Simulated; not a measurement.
# SiN₂H₁₀ (built from SMILES N.N.[SiH4]): search for a transition state

Aim: find the saddle point of a ligand exchange through a proton shuttle that is to form Si1–N7, H6–N9, H2–H8 and break Si1–H2, H6–N7, H8–N9, prove it by its vibrations, and relax downhill on both sides to see what it joins.

Computed with an electronic-structure code, Gaussian basis. Level: PBE0-D4, def2-SVP first, then def2-TZVP.

190 further runs of the same task are left out: 190 set aside as unsound or not needed. Runs told in other sessions of the task aren't counted.

### Step 1. Where the work starts

The guess: 13 atoms, charge 0, spin multiplicity 1.

Atoms are counted from 1 here; the program's logs count them from 0.

Bond lengths: Si1–H3 1.462 Å, Si1–H4 1.462 Å, Si1–H5 1.510 Å, Si1–N7 1.821 Å, H6–N9 1.153 Å, N7–H10 1.009 Å, N7–H11 1.009 Å, H8–N9 1.177 Å, N9–H12 1.011 Å, N9–H13 1.011 Å. Angles: H3–Si1–H4 143.5°, H3–Si1–H5 97.5°, H3–Si1–N7 105.4°, H4–Si1–H5 97.4°, H4–Si1–N7 104.9°, H5–Si1–N7 99.1°, Si1–N7–H10 110.3°, Si1–N7–H11 110.4°, H10–N7–H11 106.7°, H6–N9–H8 88.6°, H6–N9–H12 114.4°, H6–N9–H13 114.7°, H8–N9–H12 112.8°, H8–N9–H13 113.3°, H12–N9–H13 111.3°.

Geometry (Å):

```xyz
13
H10N2Si
Si   -1.1205   -0.6269    0.9024
H     0.4242   -1.5914    0.0252
H    -1.8382   -1.3400   -0.1526
H    -0.2495   -0.8113    2.0623
H    -2.3289   -0.1090    1.6458
H     0.6421    0.6982   -0.5873
N    -0.5614    0.9292    0.1393
H     1.1539   -0.8467   -0.6019
N     1.5495    0.1640   -1.0578
H    -0.4074    1.6315    0.8477
H    -1.2714    1.2917   -0.4794
H     2.4425    0.4435   -0.6750
H     1.5651    0.1673   -2.0687
```

Distances that are to change: Si1–N7 1.82 Å, H6–N9 1.15 Å, H2–H8 1.22 Å, Si1–H2 2.02 Å, H6–N7 1.42 Å, H8–N9 1.18 Å.

### Step 2. Constrained relaxation of the guess

Input file hold/in.yaml:

```yaml
crystal:
  periodic: [false, false, false]
  atoms:
    - {symbol: Si, position_ang: [-1.120500, -0.626900, 0.902400]}
    - {symbol: H, position_ang: [0.424200, -1.591400, 0.025200]}
    - {symbol: H, position_ang: [-1.838200, -1.340000, -0.152600]}
    - {symbol: H, position_ang: [-0.249500, -0.811300, 2.062300]}
    - {symbol: H, position_ang: [-2.328900, -0.109000, 1.645800]}
    - {symbol: H, position_ang: [0.642100, 0.698200, -0.587300]}
    - {symbol: N, position_ang: [-0.561400, 0.929200, 0.139300]}
    - {symbol: H, position_ang: [1.153900, -0.846700, -0.601900]}
    - {symbol: N, position_ang: [1.549500, 0.164000, -1.057800]}
    - {symbol: H, position_ang: [-0.407400, 1.631500, 0.847700]}
    - {symbol: H, position_ang: [-1.271400, 1.291700, -0.479400]}
    - {symbol: H, position_ang: [2.442500, 0.443500, -0.675000]}
    - {symbol: H, position_ang: [1.565100, 0.167300, -2.068700]}
basis:
  gaussian: {orbitals: def2-SVP}
hamiltonian: {xc: pbe0, dispersion: d4}
relax: {f_tol: 0.04, max_steps: 150, escape_saddle: false, constraints: [{distance: [0, 6]}, {distance: [5, 8]}, {distance: [1, 7]}, {distance: [0, 1]}, {distance: [5, 6]}, {distance: [7, 8]}]}
```

Run with:

```sh
$ dft run in.yaml --threads 4 --pin off --events-out ev --progress --plain --max-ram 9574MiB
```

The runs that follow: A starting Hessian; Saddle search in the small basis; Saddle search in triple zeta; Checking the order of the point; Relaxing after a step of 0.30 Å one way along the mode; Relaxing after a step of 0.30 Å the other way along the mode.

Before running it: what results should come out? Wanted: imaginary mode; barrier from the start side; barrier from the end side; energy of the step; pairs that change; zero-point energy at the saddle.

**Answer**, as computed:

| quantity | value |
| --- | --- |
| imaginary mode | 599i cm⁻¹ |
| barrier from the start side | 145.0 kJ/mol |
| barrier from the end side | 156.3 kJ/mol |
| energy of the step | -11.3 kJ/mol |
| pairs that change | Si1–N7 formed, H2–H8 formed, H6–N9 formed, Si1–H2 broken, H6–N7 broken, H8–N9 broken |
| zero-point energy at the saddle | 2.842 eV |

In words: One imaginary mode, 599i cm⁻¹, makes this a first-order saddle. Going downhill both ways gives the intended start and end. At PBE0-D4/def2-TZVP the electronic barrier is 145.0 kJ/mol, about 59 kT at 298 K, and the step runs 11.3 kJ/mol downhill. A step off the saddle overshot and began above it in energy, so the link to its end is likely but not proven. Lower complexes than these ends may exist.

Run times: 198 of the runs behind this (inputs of 2 to 13 atoms) needed 0.1 s to 2 min of wall time each (median 0.78 s), on 4 threads of Arm Neoverse V1. For example: PBE0-D4/def2-SVP (5 runs, 13 atoms), 0.7 to 63 s each; PBE0-D4/def2-TZVP relaxation (6 runs, 2 to 7 atoms), 0.2 to 5.5 s each; PBE0-D4/def2-TZVP vibrational analysis (9 runs, 2 to 13 atoms), 0.25 s to 1.8 min each; PBE0-D4/def2-TZVP (2 runs, 13 atoms), 84 s to 2 min each. The times give a sense of scale, and aren't a controlled comparison. The hosts were shared, so the times are rough. The program was a development build.
